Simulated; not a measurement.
# Ru: structure types compared, part 4 of 4

Aim: relax 2 candidate structures of Ru by the same steps and rank them by energy.

DFT r2SCAN, scalar-relativistic, plane waves, PAW.

**7. Rough relaxation on the coarse mesh (candidate B)**

Contents of input.yaml:

```yaml
crystal:
  lattice:
    - [4.4642422224, 0.0, 0.0]
    - [-2.2321211112, 3.8661471732, 0.0]
    - [0.0, 0.0, 2.7367745798]
  atoms:
    - { symbol: Ru, position: [0.0, 0.0, 0.0] }
    - { symbol: Ru, position: [0.3333333333, 0.6666666667, 0.5] }
    - { symbol: Ru, position: [0.6666666667, 0.3333333333, 0.5] }
basis:
  ecutwfc: 500
kpoints:
  mp_grid: { grid: [6, 6, 6] }
hamiltonian:
  xc: r2scan
scf:
  occupations: { method: gaussian, width: 0.1 }
  lower_state_search: "off"
output:
  forces: true
  stress: true
  eigenvalues: true
relax:
  adjacent_minimum: "off"
  f_tol: 0.04
  max_steps: 70
  cell: { stress_tol: 0.4 }
```

The program printed:

```text
Warning: RAYON_NUM_THREADS=1 ignored (pool sized by the plan → 1); use --threads N
Engine: dft, x86_64-unknown-linux-gnu
Pseudopotentials: kind: paw
Pseudopotential: Ru, paw, valence charge 16, recommended cutoff 500 eV (meta_gga), Ru.paw
Functional definition: r2SCAN
  parameter k0 = 0.174
  parameter k1 = 0.065
  parameter a1 = 4.9479
  exchange = r2scan_x(k0 = k0, k1 = k1, a1 = a1)
  correlation = r2scan_c
Crystal: 3 atoms, lattice volume = 47.235 Å³
Basis set: ecut = 500 eV, 1179 PW (Γ), exchange–correlation on 144×144×80 points (64 copies of the dense FFT grid, shifted against one another)
Bands: 29, of which v1, the nominal top of the filled ones, is band 24 counted from 1 (23 counted from 0)
Symmetry: 24 space group operations
Space group: P6/mmm (ITA 191), of the structure as read, at distance tolerance 3.6e-5 Å
k-points: 28 of 216
Non-local potential: Ru, projectors of the file, l = 0: 3, l = 1: 2, l = 2: 2, l = 3: 1
PAW form: soft (Blöchl's): semilocal exchange-correlation on the pseudo side does not see the compensation charge
PAW frozen core: Ru, regenerated for the run's functional (the file was generated under x = pbe(κ = 0.804, μ = 0.2195149727645171), c = pbe(β = 0.06672455060314922))
PAW one-centre angular grid: Ru, 590 points (default); XC on 160 Gauss nodes
Initial density: superposition of atomic densities (neutral atoms: chi_scale 0, normalization atom), corrected by the library's trained network
Initial wavefunctions: pseudopotential atomic-orbital guess
Functional: x = r2scan, c = r2scan; τ floored in thin density (d = 2e-4 eV/Å³)
SCF iter   1: F=-17670.562370 eV  HF=-17670.549186 eV  |F-HF|=1.32e-2  |Δ(HF+E_count)|=         —  Δρ=1.09e-2  dr2=3.29e-2  dr2_τ=2.65e-2  ethr=1.77e-3  ⟨swp⟩=4.4  Hψ=2848  notcnv=0
preconditioner: auto → none  [metal: Δε(μ)=0.030 eV  Ē_g=4.375 eV  σ=0.100 eV  W_gap=0.17  n_scr=8 (ndim 8)  ℏωp=26.5 eV  f_vac=0.000  D(μ)=5.18/eV (n_scr^D=68)  sad-step TF]
SCF iter   2: F=-17670.561801 eV  HF=-17670.581142 eV  |F-HF|=1.93e-2  |Δ(HF+E_count)|=   3.20e-2  Δρ=7.97e-3  dr2=3.01e-2  dr2_τ=3.35e-3  ethr=6.85e-5  ⟨swp⟩=2.1  Hψ=1876  notcnv=0  defer=5
SCF iter   3: F=-17670.286751 eV  HF=-17670.603085 eV  |F-HF|=3.16e-1  |Δ(HF+E_count)|=   2.19e-2  Δρ=1.82e-2  dr2=3.44e-1  dr2_τ=1.96e-2  ethr=6.27e-5  ⟨swp⟩=2.0  Hψ=1367  notcnv=0  defer=5  recentre
SCF iter   4: F=-17670.583706 eV  HF=-17670.581916 eV  |F-HF|=1.79e-3  |Δ(HF+E_count)|=   2.12e-2  Δρ=3.92e-3  dr2=2.20e-3  dr2_τ=1.69e-4  ethr=6.27e-5  ⟨swp⟩=2.0  Hψ=1282  notcnv=0  defer=5
SCF iter   5: F=-17670.584383 eV  HF=-17670.584339 eV  |F-HF|=4.35e-5  |Δ(HF+E_count)|=   2.42e-3  Δρ=5.61e-4  dr2=1.11e-4  dr2_τ=1.53e-5  ethr=4.58e-6  ⟨swp⟩=2.0  Hψ=1678  notcnv=0  defer=8
SCF iter   6: F=-17670.584447 eV  HF=-17670.584433 eV  |F-HF|=1.40e-5  |Δ(HF+E_count)|=   9.39e-5  Δρ=2.16e-4  dr2=1.67e-5  dr2_τ=8.67e-7  ethr=2.32e-7  ⟨swp⟩=2.0  Hψ=1506  notcnv=0  defer=8
SCF iter   7: F=-17670.584458 eV  HF=-17670.584456 eV  |F-HF|=2.39e-6  |Δ(HF+E_count)|=   2.30e-5  Δρ=8.44e-5  dr2=1.90e-6  dr2_τ=2.54e-7  ethr=3.48e-8  ⟨swp⟩=2.0  Hψ=1418  notcnv=0  defer=8
SCF iter   8: F=-17670.584460 eV  HF=-17670.584459 eV  |F-HF|=4.96e-7  |Δ(HF+E_count)|=   2.98e-6  Δρ=3.27e-5  dr2=2.46e-7  dr2_τ=1.51e-8  ethr=3.96e-9  ⟨swp⟩=2.0  Hψ=1396  notcnv=0  defer=8
SCF iter   9: F=-17670.584460 eV  HF=-17670.584460 eV  |F-HF|=8.66e-10  |Δ(HF+E_count)|=   5.91e-7  Δρ=1.17e-5  dr2=6.82e-8  dr2_τ=3.66e-9  ethr=2.08e-10  ⟨swp⟩=6.0  Hψ=3140  notcnv=0
SCF 1 converged in 9 iterations: F = -17670.584460 eV  dr2 = 6.82e-8
relax step   1: F+E_penalty+E_count = -17670.58445964 eV  Δ(F+E_penalty+E_count) = +0.000e0 eV  max|allowed force component| = 3.701e-17 eV/Å  Δτ_max = 0.0000 Å  P = -30.223 GPa  Ω = 47.235 Å³  (9 SCF iters, dr2 threshold 1.00e-7 eV, accepted)
Crystal: 3 atoms, lattice volume = 41.250 Å³
Basis set: ecut = 500 eV, 1071 PW (Γ), exchange–correlation on 144×144×80 points (64 copies of the dense FFT grid, shifted against one another)
Initial density: handed on by an earlier stage of this run
Initial wavefunctions: those handed on with the density
iter 1 solved again at ethr=1.34e-4 eV; its pass at ethr=3.10e-3 eV (dr2=6.41e-2 eV) is discarded
SCF iter   1: F=-17671.172686 eV  HF=-17670.201628 eV  |F-HF|=9.71e-1  |Δ(HF+E_count)|=         —  Δρ=1.24e-2  dr2=6.36e-2  dr2_τ=1.27e0  ethr=1.34e-4  ⟨swp⟩=1.0  Hψ=4707  notcnv=0
preconditioner: auto → none  [metal: Δε(μ)=0.019 eV  Ē_g=5.342 eV  σ=0.100 eV  W_gap=0.11  n_scr=8 (ndim 8)  ℏωp=28.3 eV  f_vac=0.000  D(μ)=4.99/eV (n_scr^D=68)]
SCF iter   2: F=-17670.907219 eV  HF=-17671.248869 eV  |F-HF|=3.42e-1  |Δ(HF+E_count)|=    1.05e0  Δρ=2.16e-2  dr2=3.75e-1  dr2_τ=2.46e-2  ethr=1.33e-4  ⟨swp⟩=2.0  Hψ=1737  notcnv=0  recentre
SCF iter   3: F=-17671.138830 eV  HF=-17671.225621 eV  |F-HF|=8.68e-2  |Δ(HF+E_count)|=   2.32e-2  Δρ=1.21e-2  dr2=1.05e-1  dr2_τ=5.96e-3  ethr=1.33e-4  ⟨swp⟩=2.1  Hψ=1534  notcnv=0  defer=3
SCF iter   4: F=-17671.223311 eV  HF=-17671.221510 eV  |F-HF|=1.80e-3  |Δ(HF+E_count)|=   4.11e-3  Δρ=3.09e-3  dr2=1.37e-3  dr2_τ=3.96e-4  ethr=1.33e-4  ⟨swp⟩=1.8  Hψ=1051  notcnv=0  defer=3
SCF iter   5: F=-17671.223355 eV  HF=-17671.223523 eV  |F-HF|=1.68e-4  |Δ(HF+E_count)|=   2.01e-3  Δρ=8.13e-4  dr2=2.48e-4  dr2_τ=2.71e-5  ethr=2.86e-6  ⟨swp⟩=2.1  Hψ=1538  notcnv=0  defer=3
SCF iter   6: F=-17671.223468 eV  HF=-17671.223478 eV  |F-HF|=9.34e-6  |Δ(HF+E_count)|=   4.50e-5  Δρ=2.73e-4  dr2=2.44e-5  dr2_τ=3.16e-6  ethr=5.18e-7  ⟨swp⟩=2.1  Hψ=1165  notcnv=0  defer=3
SCF iter   7: F=-17671.223480 eV  HF=-17671.223479 eV  |F-HF|=6.10e-7  |Δ(HF+E_count)|=   1.37e-6  Δρ=8.16e-5  dr2=1.02e-6  dr2_τ=2.48e-7  ethr=5.08e-8  ⟨swp⟩=2.0  Hψ=1112  notcnv=0  defer=3
SCF iter   8: F=-17671.223480 eV  HF=-17671.223480 eV  |F-HF|=7.32e-8  |Δ(HF+E_count)|=   1.11e-6  Δρ=1.68e-5  dr2=1.18e-7  dr2_τ=1.16e-8  ethr=6.25e-10  ⟨swp⟩=6.8  Hψ=3696  notcnv=0
SCF 2 converged in 8 iterations: F = -17671.223480 eV  dr2 = 1.18e-7
relax step   2: F+E_penalty+E_count = -17671.22348015 eV  Δ(F+E_penalty+E_count) = -6.390e-1 eV  max|allowed force component| = 1.018e-16 eV/Å  Δτ_max = 0.0000 Å  P = +1.930 GPa  Ω = 41.250 Å³  energy of the carried Pulay correction = +4.371e-3 eV  (8 SCF iters, dr2 threshold 3.00e-7 eV, accepted)
Crystal: 3 atoms, lattice volume = 41.562 Å³
iter 1 solved again at ethr=1.79e-6 eV; its pass at ethr=3.10e-3 eV (dr2=8.57e-4 eV) is discarded
SCF iter   1: F=-17671.228310 eV  HF=-17671.219886 eV  |F-HF|=8.42e-3  |Δ(HF+E_count)|=         —  Δρ=1.48e-3  dr2=8.49e-4  dr2_τ=8.33e-3  ethr=1.79e-6  ⟨swp⟩=2.4  Hψ=4488  notcnv=0
preconditioner: auto → none  [metal: Δε(μ)=0.009 eV  Ē_g=5.190 eV  σ=0.100 eV  W_gap=0.05  n_scr=8 (ndim 8)  ℏωp=28.2 eV  f_vac=0.000  D(μ)=5.24/eV (n_scr^D=70)]
SCF iter   2: F=-17671.223395 eV  HF=-17671.229741 eV  |F-HF|=6.35e-3  |Δ(HF+E_count)|=   9.86e-3  Δρ=2.96e-3  dr2=6.95e-3  dr2_τ=4.45e-4  ethr=1.77e-6  ⟨swp⟩=2.2  Hψ=1605  notcnv=0  recentre
SCF iter   3: F=-17671.228481 eV  HF=-17671.229239 eV  |F-HF|=7.58e-4  |Δ(HF+E_count)|=   5.02e-4  Δρ=1.22e-3  dr2=9.14e-4  dr2_τ=5.56e-5  ethr=1.77e-6  ⟨swp⟩=2.0  Hψ=1328  notcnv=0
SCF iter   4: F=-17671.229195 eV  HF=-17671.229190 eV  |F-HF|=5.44e-6  |Δ(HF+E_count)|=   4.89e-5  Δρ=4.70e-4  dr2=3.45e-5  dr2_τ=3.04e-6  ethr=1.77e-6  ⟨swp⟩=1.1  Hψ=928  notcnv=0
SCF iter   5: F=-17671.229203 eV  HF=-17671.229203 eV  |F-HF|=4.01e-7  |Δ(HF+E_count)|=   1.29e-5  Δρ=9.99e-5  dr2=2.35e-6  dr2_τ=2.94e-7  ethr=7.18e-8  ⟨swp⟩=2.0  Hψ=1383  notcnv=0
SCF iter   6: F=-17671.229204 eV  HF=-17671.229204 eV  |F-HF|=5.83e-8  |Δ(HF+E_count)|=   8.92e-7  Δρ=2.93e-5  dr2=3.29e-7  dr2_τ=5.64e-8  ethr=4.90e-9  ⟨swp⟩=2.8  Hψ=1475  notcnv=0
SCF iter   7: F=-17671.229204 eV  HF=-17671.229204 eV  |F-HF|=2.77e-8  |Δ(HF+E_count)|=   9.38e-8  Δρ=1.12e-5  dr2=5.57e-8  dr2_τ=1.84e-9  ethr=6.25e-10  ⟨swp⟩=4.1  Hψ=2624  notcnv=0
SCF 3 converged in 7 iterations: F = -17671.229204 eV  dr2 = 5.57e-8
relax step   3: F+E_penalty+E_count = -17671.22920377 eV  Δ(F+E_penalty+E_count) = -5.724e-3 eV  max|allowed force component| = 7.710e-17 eV/Å  Δτ_max = 0.0000 Å  P = -0.287 GPa  Ω = 41.562 Å³  energy of the carried Pulay correction = +4.126e-3 eV  (7 SCF iters, dr2 threshold 3.00e-7 eV, accepted)
Crystal: 3 atoms, lattice volume = 41.528 Å³
Basis set: ecut = 500 eV, 1047 PW (Γ), exchange–correlation on 144×144×80 points (64 copies of the dense FFT grid, shifted against one another)
iter 1 solved again at ethr=1.63e-7 eV; its pass at ethr=3.10e-3 eV (dr2=7.81e-5 eV) is discarded
SCF iter   1: F=-17671.229769 eV  HF=-17671.228714 eV  |F-HF|=1.06e-3  |Δ(HF+E_count)|=         —  Δρ=5.31e-4  dr2=6.29e-5  dr2_τ=1.22e-3  ethr=1.63e-7  ⟨swp⟩=3.0  Hψ=4181  notcnv=0
preconditioner: auto → none  [metal: Δε(μ)=0.020 eV  Ē_g=5.208 eV  σ=0.100 eV  W_gap=0.11  n_scr=8 (ndim 8)  ℏωp=28.2 eV  f_vac=0.000  D(μ)=5.21/eV (n_scr^D=70)]
SCF iter   2: F=-17671.229644 eV  HF=-17671.229866 eV  |F-HF|=2.22e-4  |Δ(HF+E_count)|=   1.15e-3  Δρ=5.99e-4  dr2=2.52e-4  dr2_τ=1.53e-5  ethr=1.31e-7  ⟨swp⟩=2.2  Hψ=1496  notcnv=0  recentre
SCF iter   3: F=-17671.229640 eV  HF=-17671.229866 eV  |F-HF|=2.27e-4  |Δ(HF+E_count)|=   1.47e-7  Δρ=6.11e-4  dr2=2.58e-4  dr2_τ=1.53e-5  ethr=1.31e-7  ⟨swp⟩=2.0  Hψ=1134  notcnv=0
SCF iter   4: F=-17671.229848 eV  HF=-17671.229848 eV  |F-HF|=3.60e-7  |Δ(HF+E_count)|=   1.82e-5  Δρ=1.22e-4  dr2=2.86e-6  dr2_τ=4.13e-7  ethr=1.31e-7  ⟨swp⟩=2.0  Hψ=1030  notcnv=0
SCF iter   5: F=-17671.229849 eV  HF=-17671.229849 eV  |F-HF|=3.51e-7  |Δ(HF+E_count)|=   8.44e-7  Δρ=4.30e-5  dr2=2.49e-7  dr2_τ=5.25e-8  ethr=6.25e-10  ⟨swp⟩=3.1  Hψ=3698  notcnv=0
SCF 4 converged in 5 iterations: F = -17671.229849 eV  dr2 = 2.49e-7
relax step   4: F+E_penalty+E_count = -17671.22984902 eV  Δ(F+E_penalty+E_count) = -6.452e-4 eV  max|allowed force component| = 3.701e-17 eV/Å  Δτ_max = 0.0000 Å  P = +0.093 GPa  Ω = 41.528 Å³  energy of the carried Pulay correction = +4.150e-3 eV  (5 SCF iters, dr2 threshold 3.00e-7 eV, accepted)
Basis set: ecut = 500 eV, 1047 PW (Γ), exchange–correlation on 128×128×80 points (64 copies of the dense FFT grid, shifted against one another)
Initial wavefunctions: pseudopotential atomic-orbital guess (no wavefunctions were taken with the density)
iter 1 solved again at ethr=7.03e-8 eV; its pass at ethr=3.10e-3 eV (dr2=3.37e-5 eV) is discarded
SCF iter   1: F=-17671.226924 eV  HF=-17671.226912 eV  |F-HF|=1.15e-5  |Δ(HF+E_count)|=         —  Δρ=3.99e-4  dr2=8.60e-6  dr2_τ=9.95e-5  ethr=7.03e-8  ⟨swp⟩=3.0  Hψ=5533  notcnv=0
preconditioner: auto → none  [metal: Δε(μ)=0.023 eV  Ē_g=5.207 eV  σ=0.100 eV  W_gap=0.13  n_scr=8 (ndim 8)  ℏωp=28.2 eV  f_vac=0.000  D(μ)=5.24/eV (n_scr^D=70)]
SCF iter   2: F=-17671.226923 eV  HF=-17671.226921 eV  |F-HF|=2.81e-6  |Δ(HF+E_count)|=   8.40e-6  Δρ=1.94e-4  dr2=2.05e-6  dr2_τ=1.95e-6  ethr=1.79e-8  ⟨swp⟩=2.9  Hψ=1614  notcnv=0
SCF iter   3: F=-17671.226915 eV  HF=-17671.226920 eV  |F-HF|=4.80e-6  |Δ(HF+E_count)|=   5.18e-7  Δρ=8.83e-5  dr2=5.42e-6  dr2_τ=3.83e-7  ethr=4.27e-9  ⟨swp⟩=2.0  Hψ=1148  notcnv=0  recentre
SCF iter   4: F=-17671.226908 eV  HF=-17671.226921 eV  |F-HF|=1.28e-5  |Δ(HF+E_count)|=   5.80e-7  Δρ=1.30e-4  dr2=1.40e-5  dr2_τ=8.68e-7  ethr=4.27e-9  ⟨swp⟩=2.0  Hψ=1142  notcnv=0
SCF iter   5: F=-17671.226920 eV  HF=-17671.226920 eV  |F-HF|=1.22e-8  |Δ(HF+E_count)|=   9.70e-7  Δρ=8.01e-6  dr2=7.24e-9  dr2_τ=4.24e-9  ethr=4.27e-9  ⟨swp⟩=2.0  Hψ=1067  notcnv=0
SCF iter   6: F=-17671.226920 eV  HF=-17671.226920 eV  |F-HF|=3.42e-10  |Δ(HF+E_count)|=   1.39e-8  Δρ=2.76e-6  dr2=1.77e-9  dr2_τ=7.81e-10  ethr=4.00e-12  ⟨swp⟩=5.0  Hψ=3159  notcnv=0
SCF 5 converged in 6 iterations: F = -17671.226920 eV  dr2 = 1.77e-9
relax step   5: F+E_penalty+E_count = -17671.22691971 eV  Δ(F+E_penalty+E_count) = +2.929e-3 eV  max|allowed force component| = 3.392e-17 eV/Å  Δτ_max = 0.0000 Å  P = +0.023 GPa  Ω = 41.528 Å³  stress off target by 2.33e-2 GPa  SCF on the basis re-selected at this cell (its energy is not comparable with the rows above)  (6 SCF iters)
basis re-selected at this cell: Δ(F+E_penalty+E_count) = +2.929e-3 eV, ΔP = -0.070 GPa vs the last step (what re-selecting the basis moved, of the pressure what is left beyond the Pulay correction that the steps carried, after the strain that the cell walked since its last selection, with what the two solves' SCF thresholds leave and, on support functions, any second-order correction that the steps lacked; it is no measure of the basis error at this ecutwfc). The dense FFT grid was sized anew with the basis: this SCF ran on 32×32×20 points, the steps before it on 36×36×20, so part of this shift can come from that change (see relax.cell in the input reference). This SCF's stress stands 2.33e-2 GPa from its target on what of the cell is left free (relax.cell.stress_tol is 4.00e-1 GPa) and its largest allowed force component is 3.39e-17 eV/Å (relax.f_tol is 4.00e-2 eV/Å): within both
SCF converged after 6 iterations
Free energy (F): -17671.226920 eV
Harris-Foulkes:  -17671.226920 eV  (|F-HF|=3.42e-10)
Internal energy: -17671.200742 eV  (E = F + TS)
E sigma→0 (E₀):  -17671.213831 eV
Entropy (-TS):   -0.026178 eV (-8.726 meV/atom)
Fermi energy:    23.062875 eV
--- Per-component energies (eV) ---
  E_band       = -229.437859
  E_kinetic    = 1542.735613
  E_local      = -3860.057791  (includes V_loc(G=0)·N_el)
  E_nonlocal   = 1030.186131
  E_hartree    = 1243.603040
  E_xc         = -552.105308
  E_vxc        = -799.780007  (∫ρ·V_xc dr)
  E_paw        = -10437.260436  (= ΣΔE_a)
  E_vpaw       = -686.019940  (= ΣTr[D̂ρ^β])
  E_aug_tail   = 0.000262  (compensation charges beyond the density's cutoff)
  E_vtau       = 56.289071  (kinetic-family band-sum trace: ∫τ·v_τ [+ j·A + Jᵃ·Aᵃ] dr)
  E_ewald      = -6637.369387
  E_core_change = -0.932867  (= ΣΔE_core)
  E_smearing   = -0.026178  (= −TS)
  E_closure    = -0.000000  (closes the sum)
  Σ components = -17671.226920   (vs F -17671.226920, Δ=0.00e0)
--- Forces (eV/Å), atoms counted from 1 ---
  atom   1  Ru     0.00000000     0.00000000     0.00000000
  atom   2  Ru     0.00000000    -0.00000000    -0.00000000
  atom   3  Ru     0.00000000     0.00000000     0.00000000
  max |Σ_I F_I| component: 3.70e-17 eV/Å
--- Stress (GPa, compression-positive) ---
        0.023297      -0.000000       0.000000
        0.000000       0.023297       0.000000
        0.000000       0.000000       0.022867
  P = ⅓ Tr σ = 0.0232 GPa (0.232 kbar)
--- Band table (eV; the first three rows and the last of 28) ---
  k-point 0: bands = ["-52.4602", "-52.1566", "-52.1521", "-22.0169", "-22.0169", "-21.5603", "-21.5603", "-21.3100", "-21.0339", "-20.9930", "-20.9229", "-20.9229", "14.6623", "16.6905", "19.4310", "19.4310", "19.4904", "19.4904", "19.5478", "20.1118", "20.8129", "20.8129", "21.5039", "21.5039", "21.6131", "21.6131", "24.7709", "24.7709", "32.8682"]
  k-point 1: bands = ["-52.4371", "-52.1458", "-52.1362", "-21.9976", "-21.9976", "-21.5111", "-21.5111", "-21.4577", "-21.1809", "-21.1676", "-20.9428", "-20.9428", "15.4246", "17.4592", "18.5268", "18.5268", "18.8350", "18.8350", "20.5612", "20.5612", "20.6716", "20.9291", "21.6538", "21.6538", "22.4669", "22.4669", "24.4854", "24.4854", "33.4327"]
  k-point 2: bands = ["-52.3898", "-52.1252", "-52.1041", "-21.9586", "-21.9586", "-21.7424", "-21.5120", "-21.4688", "-21.3942", "-21.3942", "-21.0010", "-21.0010", "17.0806", "17.2173", "17.2173", "17.8281", "17.8281", "19.0051", "20.6655", "20.6655", "21.2770", "21.2770", "23.3621", "23.4012", "23.4012", "23.4832", "24.3737", "24.3737", "30.7430"]
  k-point 27: bands = ["-52.2279", "-52.2279", "-52.1151", "-22.1995", "-21.8234", "-21.8234", "-21.5295", "-21.4978", "-21.4978", "-21.2359", "-21.2359", "-20.9270", "16.3715", "17.9773", "18.1909", "18.1909", "18.7475", "18.7475", "19.8653", "19.8653", "20.9086", "20.9086", "22.1783", "24.1969", "24.9621", "25.1027", "25.1027", "25.9706", "29.1928"]
--- Relaxed structure (4 steps of the walk, 4 accepted, 1 SCFs on fresh bases) ---
  F+E_penalty+E_count = -17671.22691971 eV   max|allowed force component| = 3.392e-17 eV/Å   (the final SCF, on the basis selected at the relaxed cell)
  cell:  # Å, volume = 41.5281 Å³
    - [4.236950002262838, -3.964136488046445e-33, 0.0]
    - [-2.118475001131419, 3.6693063365241527, -5.356702382249149e-18]
    - [0.0, -3.791911237324469e-18, 2.671187592573025]
  atoms:
    - { symbol: Ru, position: [9.863243719881386e-36, -6.296091039546101e-35, 0.0] }
    - { symbol: Ru, position: [0.33333333333333337, 0.6666666666666667, 0.5000000000000001] }
    - { symbol: Ru, position: [0.6666666666666667, 0.33333333333333337, 0.5000000000000001] }
```

It took 42 s on 1 thread of an x86-64 CPU, shared host; peak memory 0.49 GiB.

The steps of the relaxation:

| step | E - E(step 1) (eV/cell) | largest force component (eV/Å) | pressure (GPa) | volume (Å³) |
| --- | --- | --- | --- | --- |
| 1 | 0.0000 | 0.0000 | -30.22 | 47.24 |
| 2 | -0.6390 | 0.0000 | 1.93 | 41.25 |
| 3 | -0.6447 | 0.0000 | -0.29 | 41.56 |
| 4 | -0.6454 | 0.0000 | 0.09 | 41.53 |
| 5 | -0.6425 | 0.0000 | 0.02 | 41.53 |

Step 1 is the start. Step 5 repeats the geometry before it on a plane-wave basis chosen anew for that cell, so its energy need not be comparable with the rows above.

|  | before | after | change |
| --- | --- | --- | --- |
| a (Å) | 4.464 | 4.237 | -5.1 % |
| b (Å) | 4.464 | 4.237 | -5.1 % |
| c (Å) | 2.737 | 2.671 | -2.4 % |
| volume (Å³/atom) | 15.75 | 13.84 | -12.1 % |
| shortest distance (Å) | 2.577 | 2.446 | -5.1 % |
| space group (0.01 Å) | P6/mmm | P6/mmm | same |

Forces and stress were held to the start's 24 operations: a distortion of lower symmetry was not tested.

**8. The relaxation (candidate B)**

Contents of input.yaml:

```yaml
crystal:
  lattice:
    - [4.2369500023, 0.0, 0.0]
    - [-2.1184750011, 3.6693063365, 0.0]
    - [0.0, 0.0, 2.6711875926]
  atoms:
    - { symbol: Ru, position: [0.0, 0.0, 0.0] }
    - { symbol: Ru, position: [0.3333333333, 0.6666666667, 0.5] }
    - { symbol: Ru, position: [0.6666666667, 0.3333333333, 0.5] }
basis:
  ecutwfc: 500
kpoints:
  mp_grid: { grid: [12, 12, 18] }
hamiltonian:
  xc: r2scan
scf:
  occupations: { method: gaussian, width: 0.1 }
output:
  forces: true
  stress: true
  eigenvalues: true
relax:
  adjacent_minimum: "off"
  f_tol: 0.01
  max_steps: 80
  cell: { stress_tol: 0.05 }
```

The program printed, shortened:

```text
Warning: RAYON_NUM_THREADS=1 ignored (pool sized by the plan → 1); use --threads N
[...]
[... 3 set-up lines as earlier in the session ...]
[...]
Crystal: 3 atoms, lattice volume = 41.528 Å³
Basis set: ecut = 500 eV, 1047 PW (Γ), exchange–correlation on 128×128×80 points (64 copies of the dense FFT grid, shifted against one another)
[...]
  cell:  # Å, volume = 41.4601 Å³
    - [4.237921921575682, -2.8874246687440285e-11, 0.0]
    - [-2.1189609607628355, 3.670148043353941, 0.0]
    - [0.0, 0.0, 2.6655942716941254]
  atoms:
    - { symbol: Ru, position: [-6.313274169194422e-36, -4.966857841827726e-47, 0.0] }
    - { symbol: Ru, position: [0.3333333333333333, 0.6666666666666667, 0.5000000000000001] }
    - { symbol: Ru, position: [0.6666666666666666, 0.33333333333333337, 0.5000000000000001] }
```

It took 2.3 min on 1 thread of an x86-64 CPU, shared host; peak memory 0.64 GiB.

Relaxation path:

```
step  energy from step 1 (eV/cell)  largest force component (eV/Å)  pressure (GPa)  volume (Å³)
   1                        0.0000                          0.0000           -0.45        41.53
   2                       -0.0002                          0.0000            0.62        41.38
   3                       -0.0003                          0.0000            0.01        41.46
   4                       -0.0003                          0.0000            0.01        41.46
```

Step 1 is the start. Step 4 repeats the geometry before it on a plane-wave basis chosen anew for that cell, so its energy need not be comparable with the rows above.

|  | before | after | change |
| --- | --- | --- | --- |
| a (Å) | 4.237 | 4.238 | 0.0 % |
| b (Å) | 4.237 | 4.238 | 0.0 % |
| c (Å) | 2.671 | 2.666 | -0.2 % |
| volume (Å³/atom) | 13.84 | 13.82 | -0.2 % |
| shortest distance (Å) | 2.446 | 2.447 | 0.0 % |
| space group (0.01 Å) | P6/mmm | P6/mmm | same |

Forces and stress were held to the start's 24 operations: a distortion of lower symmetry was not tested.

**9. Results**

This closing draws on all 4 parts.

```
candidate                          start  space group at the end  atoms  volume (Å³/atom)  energy above the lowest (meV/atom)  gap on the mesh (eV)
        B   omega type (P6/mmm, No. 191)                  P6/mmm      3             13.82                                 0.0                  0.00
        A  diamond type (Fd-3m, No. 227)                   Fd-3m      2             19.83                               895.9                  0.00
```

B (P6/mmm) is lowest, 896 meV/atom under A. The ranking holds among these candidates alone.
